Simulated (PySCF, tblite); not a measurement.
# C4H4FNSe: geometry, infrared bands and NMR shifts

Aim: predict the infrared bands and NMR shifts of C4H4FNSe (`Cc1cc(F)[se]n1`).

The runs use tblite 0.8.0 and PySCF 2.14.0, with density-fitted response routines of our own; the level of theory stands in each step. All values are computed, except where a source is named. Atoms are numbered from 0 throughout.

## Step 1: The molecule as given

11 atoms, charge 0, multiplicity 1; geometry from: force field or distance geometry start.

Bonds of the start (Å): C0–C1 1.51, C1–C2 1.37, C2–C3 1.35, C3–F4 1.37, C3–Se5 1.79, Se5–N6 1.94, N6–C1 1.32, C0–H7 1.10, C0–H8 1.13, C0–H9 1.10, C2–H10 1.11.

## Step 2: Relaxing the molecule with GFN2-xTB

The job: settings as JSON, then the geometry in Å.

```
{"job": {"kind": "relax", "xc": "GFN2-xTB", "basis": "xTB"}, "charge": 0, "multiplicity": 1}
C     -1.745300    -0.026100    -0.132000
C     -0.276100     0.307300    -0.217000
C      0.673100    -0.476300     0.380800
C      1.949300    -0.075900     0.232600
F      3.056600    -0.698100     0.743800
Se     2.088100     1.431800    -0.727800
N      0.153400     1.377100    -0.865000
H     -2.149900     0.230700     0.861500
H     -1.852300    -1.136800    -0.296300
H     -2.286000     0.462400    -0.952200
H      0.394600    -1.393500     0.945600
```

Command:

```sh
OMP_NUM_THREADS=1 python probes_run.py task.json out
```

This one command runs all jobs of the session in turn.

Standard output:

```text
step      E/eV     max force
  0    -582.24480    3.668
  1    -582.48248    1.551
  2    -582.56984    1.050
  3    -582.62473    0.508
  4    -582.63489    0.413
  5    -582.64566    0.249
  6    -582.65033    0.277
  7    -582.65556    0.161
  8    -582.65856    0.177
  9    -582.66170    0.201
 10    -582.66380    0.197
 11    -582.66567    0.190
 12    -582.66769    0.183
 13    -582.67003    0.156
 14    -582.67219    0.142
 15    -582.67360    0.096
 16    -582.67427    0.073
 17    -582.67469    0.055
 18    -582.67496    0.052
 19    -582.67510    0.039
 20    -582.67519    0.026
 21    -582.67528    0.032
 22    -582.67536    0.035
 23    -582.67543    0.035
 24    -582.67549    0.023
 25    -582.67553    0.024
 26    -582.67558    0.021
 27    -582.67562    0.024
 28    -582.67566    0.021
 29    -582.67573    0.029
 30    -582.67585    0.044
 31    -582.67604    0.052
 32    -582.67630    0.053
 33    -582.67658    0.048
 34    -582.67682    0.045
 35    -582.67703    0.042
 36    -582.67725    0.040
 37    -582.67744    0.042
 38    -582.67761    0.041
 39    -582.67776    0.034
 40    -582.67794    0.041
 41    -582.67814    0.033
 42    -582.67835    0.030
 43    -582.67850    0.028
 44    -582.67861    0.025
 45    -582.67870    0.030
 46    -582.67884    0.039
 47    -582.67906    0.044
 48    -582.67956    0.037
 49    -582.67969    0.032
 50    -582.67985    0.032
 51    -582.67997    0.032
 52    -582.68012    0.028
 53    -582.68022    0.024
 54    -582.68028    0.021
 55    -582.68031    0.017
 56    -582.68033    0.013
 57    -582.68034    0.009
```

Relaxation path: (not every step is listed)

```
step  energy from step 0 (eV)  largest force (eV/Å)
   0                   0.0000                3.6680
   1                  -0.2377                1.5509
   2                  -0.3250                1.0502
   3                  -0.3799                0.5084
   4                  -0.3901                0.4134
   5                  -0.4009                0.2493
   6                  -0.4055                0.2769
   7                  -0.4108                0.1614
   8                  -0.4138                0.1766
  12                  -0.4229                0.1835
  16                  -0.4295                0.0728
  20                  -0.4304                0.0261
  24                  -0.4307                0.0233
  28                  -0.4309                0.0215
  32                  -0.4315                0.0532
  36                  -0.4324                0.0401
  40                  -0.4331                0.0408
  44                  -0.4338                0.0255
  48                  -0.4348                0.0375
  52                  -0.4353                0.0282
  53                  -0.4354                0.0240
  54                  -0.4355                0.0206
  55                  -0.4355                0.0168
  56                  -0.4355                0.0126
  57                  -0.4355                0.0086
```

Distances of close pairs at the start and the end, largest changes first:

```csv
bond,before (Å),after (Å),change (Å)
Se5–N6,1.940,1.783,-0.158
C3–Se5,1.793,1.859,+0.066
C1–C2,1.368,1.422,+0.054
C0–H8,1.128,1.089,-0.039
C3–F4,1.369,1.330,-0.039
C2–H10,1.113,1.075,-0.038
C1–N6,1.322,1.304,-0.019
C0–C1,1.509,1.491,-0.018
```

The next job starts from the end point, and lists it.

## Step 3: Harmonic vibrations with GFN2-xTB

The job: settings as JSON, then the geometry in Å.

```
{"job": {"kind": "ir", "xc": "GFN2-xTB", "basis": "xTB"}, "charge": 0, "multiplicity": 1}
C     -1.729145    -0.022569    -0.169894
C     -0.264095     0.248308    -0.219526
C      0.689478    -0.540698     0.481447
C      1.948717    -0.078951     0.266402
F      3.068567    -0.588568     0.771739
Se     1.950485     1.402884    -0.856775
N      0.175999     1.248531    -0.930518
H     -2.086917     0.043395     0.856368
H     -1.935507    -1.025690    -0.539135
H     -2.255192     0.702926    -0.782687
H      0.443035    -1.386899     1.096615
```

Standard output:

```text
mode    cm-1     km/mol
  1     102.9      0.78
  2     189.2      0.17
  3     243.9      0.97
  4     258.6     17.89
  5     312.7     13.93
  6     408.1      5.05
  7     434.5      0.36
  8     541.6      5.37
  9     579.0      1.56
 10     597.0     13.88
 11     735.4     33.86
 12     803.4     21.24
 13     970.4     10.35
 14    1011.6     21.31
 15    1020.5     10.18
 16    1105.7     75.49
 17    1141.5     89.68
 18    1362.2     37.53
 19    1388.6     38.91
 20    1441.4     53.40
 21    1461.6      9.02
 22    1474.5     60.76
 23    1555.9     69.88
 24    3013.7     12.52
 25    3022.6      9.13
 26    3068.3      6.13
 27    3136.0      4.12
```

Which atoms move in the most intense modes:

```
cm⁻¹  km/mol                                atoms
 735    33.9                              N6 80 %
1106    75.5  H10 33 %, C3 22 %, F4 16 %, C2 16 %
1142    89.7           C3 38 %, H10 33 %, C2 10 %
1362    37.5            C1 48 %, C2 21 %, H9 13 %
1389    38.9   C0 24 %, H8 22 %, H7 22 %, H9 16 %
1441    53.4   H8 24 %, H7 24 %, C1 21 %, N6 12 %
1474    60.8   C1 19 %, C3 18 %, H7 17 %, H8 17 %
1556    69.9   C3 34 %, C2 26 %, C1 23 %, N6 10 %
```

## Step 4: Shielding tensors: PBE0/pcSseg-1

Settings changed since step 3:

```diff
@@ -1,2 +1,2 @@
-{"job": {"kind": "ir", "xc": "GFN2-xTB", "basis": "xTB"}, "charge": 0, "multiplicity": 1}
+{"job": {"kind": "nmr", "xc": "PBE0", "basis": "pcSseg-1"}, "charge": 0, "multiplicity": 1}
 C     -1.729145    -0.022569    -0.169894
```

Method: GIAO PBE0/pcSseg-1 NMR shielding, non-relativistic, gas phase.

Standard output:

```text
coarse grid: 48360 points
cycle   1  E = -2709.9531835231  dE =  2.639e-01  |g| = 8.887e-01  |ddm| = 3.525e+00
cycle   2  E = -2709.8042341012  dE =  1.489e-01  |g| = 1.100e+00  |ddm| = 1.299e+00
cycle   3  E = -2710.0019481926  dE = -1.977e-01  |g| = 3.649e-01  |ddm| = 1.108e+00
cycle   4  E = -2710.0323731635  dE = -3.042e-02  |g| = 1.160e-01  |ddm| = 3.870e-01
cycle   5  E = -2710.0349372830  dE = -2.564e-03  |g| = 3.326e-02  |ddm| = 1.322e-01
cycle   6  E = -2710.0351648222  dE = -2.275e-04  |g| = 1.093e-02  |ddm| = 3.661e-02
cycle   7  E = -2710.0351902614  dE = -2.544e-05  |g| = 3.381e-03  |ddm| = 1.078e-02
cycle   8  E = -2710.0351921143  dE = -1.853e-06  |g| = 8.295e-04  |ddm| = 3.202e-03
final grid: 101992 points
cycle   9  E = -2710.0351928035  dE =  2.101e-07  |g| = 1.317e-03  |ddm| = 2.523e-03
cycle  10  E = -2710.0351919281  dE =  8.754e-07  |g| = 2.328e-03  |ddm| = 3.599e-03
cycle  11  E = -2710.0351932007  dE = -1.273e-06  |g| = 2.934e-04  |ddm| = 2.322e-03
cycle  12  E = -2710.0351932183  dE = -1.763e-08  |g| = 5.618e-05  |ddm| = 2.322e-04
cycle  13  E = -2710.0351932191  dE = -7.049e-10  |g| = 1.036e-05  |ddm| = 5.688e-05
converged SCF energy = -2710.0351932191

GIAO shielding tensors (ppm)
atom      isotropic    diamagn.    paramagn.     s11        s22        s33       span
  0 C      161.580     245.976     -84.396    146.318    147.961    190.461     44.143
  1 C       15.152     253.322    -238.171    -63.163     -7.321    115.939    179.103
  2 C       75.067     255.399    -180.331      9.221     74.127    141.855    132.634
  3 C      -21.533     253.549    -275.082   -104.630      0.653     39.377    144.007
  4 F      273.317     469.682    -196.365    131.144    253.334    435.473    304.329
  5 Se     903.616    2997.149   -2093.533    375.106   1107.662   1228.079    852.974
  6 N      -62.612     325.716    -388.328   -262.737    -81.293    156.193    418.930
  7 H       29.092      28.375       0.716     25.138     27.509     34.627      9.489
  8 H       29.097      28.388       0.708     25.125     27.541     34.623      9.498
  9 H       29.038      28.113       0.924     24.702     28.432     33.980      9.278
 10 H       25.130      31.753      -6.623     22.238     24.505     28.647      6.409
```

Run time: 19 s. Hardware: 1 thread of Arm Neoverse V2, shared host; peak memory 0.81 GiB.

Shifts follow as δ = σ(reference) − σ, with reference shieldings (ppm) from runs at the same level and on the same kind of geometry: ¹H TMS 31.72, ¹³C TMS 186.9, ¹⁹F CFCl3 170.9, ¹⁵N NH3 267.7, ⁷⁷Se Me2Se 1758. The references are single molecules in the gas phase, so shifts against H2O, NH3, PH3, H3PO4 or CFCl3 are not on the usual liquid scales and can be off by tens of ppm. Atoms listed in one row are averaged.

```csv
atoms,environment,σ (ppm),δ (ppm)
C3,aromatic carbon bearing fluorine,-21.5,208.5
C1,substituted aromatic carbon next to a ring nitrogen,15.2,171.8
C2,aromatic CH,75.1,111.9
C0,methyl carbon on an aromatic ring,161.6,25.3
H10,hydrogen on an aromatic CH,25.13,6.59
"H7, H8, H9",hydrogen on a methyl carbon on an aromatic ring,29.08,2.64
F4,aryl fluorine,273.3,-102.4
Se5,"selenium bonded to C, N, in a 5-membered ring",904,855
N6,pyridine-type nitrogen of an azole,-62.6,330.3
```

The run also stored atomic charges by several schemes (e):

```csv
atoms,Mulliken,IAO,Hirshfeld,ESP fit
C0,-0.16,-0.43,-0.12,-0.46
C1,0.07,0.15,0.06,0.43
C2,-0.16,-0.28,-0.11,-0.34
C3,0.19,0.12,0.04,0.03
F4,-0.24,-0.24,-0.07,-0.06
Se5,0.36,0.51,0.19,0.23
N6,-0.56,-0.49,-0.22,-0.46
```

Mayer bond orders: C0–C1 1.04, C1–C2 1.14, C2–C3 1.55, C3–F4 0.96, C3–Se5 1.17, Se5–N6 1.15, N6–C1 1.59.

Ring of atoms C1, C2, C3, Se5, N6: NICS(0) -11.2, NICS(1) -9.2, NICS(1)zz -19.7 ppm (means of both faces).

Orbitals, density, ELF and potential are computed afterwards from the orbital file.

Frontier orbitals at PBE0/pcSseg-1, with the share of their density that lies nearest to each atom:

```csv
orbital,energy (eV),lies on
HOMO,-7.30,Se5 56 %; C1 17 %; N6 7 %
LUMO,-0.91,C3 28 %; N6 20 %; Se5 19 %
```

ELF in a plane through or near 9 of the atoms.

Values, 10 rows by 14 columns:
```
0.00 0.00 0.00 0.00 0.00 0.00 0.00 0.00 0.00 0.00 0.00 0.00 0.00 0.00
0.00 0.00 0.00 0.00 0.00 0.00 0.00 0.00 0.00 0.00 0.00 0.00 0.00 0.00
0.00 0.00 0.00 0.02 0.00 0.33 0.99 0.73 0.00 0.00 0.00 0.00 0.00 0.00
0.00 0.00 0.19 0.72 0.24 0.36 1.00 0.71 0.02 0.13 0.04 0.00 0.00 0.00
0.00 0.01 0.65 0.34 0.66 0.83 0.84 0.50 0.35 0.69 0.20 0.02 0.00 0.00
0.00 0.00 0.31 0.22 0.55 0.47 0.36 0.74 0.93 0.45 0.81 0.14 0.00 0.00
0.00 0.00 0.00 0.19 0.40 0.20 0.65 0.69 0.10 0.98 1.00 0.47 0.00 0.00
0.00 0.00 0.05 0.66 0.20 0.56 0.71 0.93 0.62 0.04 0.44 0.01 0.00 0.00
0.00 0.00 0.02 0.52 0.85 0.59 0.06 0.50 0.29 0.00 0.00 0.00 0.00 0.00
0.00 0.00 0.00 0.02 0.12 0.07 0.00 0.00 0.00 0.00 0.00 0.00 0.00 0.00
```
The map spans 11.5 Å across and 8.8 Å up, centred on the molecule. Atoms in the plane (x, y in Å): C0 (1.7, 0.0), C1 (0.3, -0.3), C2 (-0.7, 0.7), C3 (-2.0, 0.1), F4 (-3.1, 0.7), Se5 (-1.8, -1.8), N6 (-0.1, -1.6), H9 (2.3, -0.9), H10 (-0.6, 1.7).

On the surface of density 0.002 e/bohr³ the electrostatic potential runs from -1.50 V near N6 to 1.26 V near Se5.

## Step 5: What came out

| quantity | value |
| --- | --- |
| strongest single infrared mode (GFN2-xTB) | 1142 cm⁻¹, 90 km/mol |
| zero-point energy (GFN2-xTB) | 44.9 kcal/mol |
| ¹³C shifts against TMS (PBE0/pcSseg-1) | 208.5, 171.8, 111.9, 25.3 ppm |
| ¹H shifts against TMS (PBE0/pcSseg-1, means over atoms taken as alike) | 6.59, 2.64 ppm |
| ¹⁹F shifts against CFCl3 (PBE0/pcSseg-1) | -102.4 ppm |
| ⁷⁷Se shifts against Me2Se (PBE0/pcSseg-1) | 855 ppm |
| ¹⁵N shifts against NH3 (PBE0/pcSseg-1) | 330.3 ppm |
| surface potential, least and greatest | -1.50 V and 1.26 V |

**Reading.** Over 57 steps the energy fell by 0.436 eV; of the close pairs, Se5–N6 changed most, 1.940 to 1.783 Å. All 27 modes are real, so the xTB geometry is a minimum. The strongest single mode, at 1142 cm⁻¹, moves mainly C3 and H10. GFN2-xTB is a fitted tight-binding method: band positions and strengths are rough. Its intensities can rank the bands wrongly. At PBE0/pcSseg-1: The largest span, 853 ppm, is at Se5, where the paramagnetic term is -2094 ppm. NICS(1)zz of -20 ppm above the planar ring from C1 marks a diatropic (aromatic) ring current. At PBE0/pcSseg-1, counted by nearest atom on the grid, the HOMO lies on Se5 56 %; C1 17 %, the LUMO on C3 28 %; N6 20 %. Spin-orbit coupling is left out, which matters for shieldings and couplings at and beside the heavy atoms.
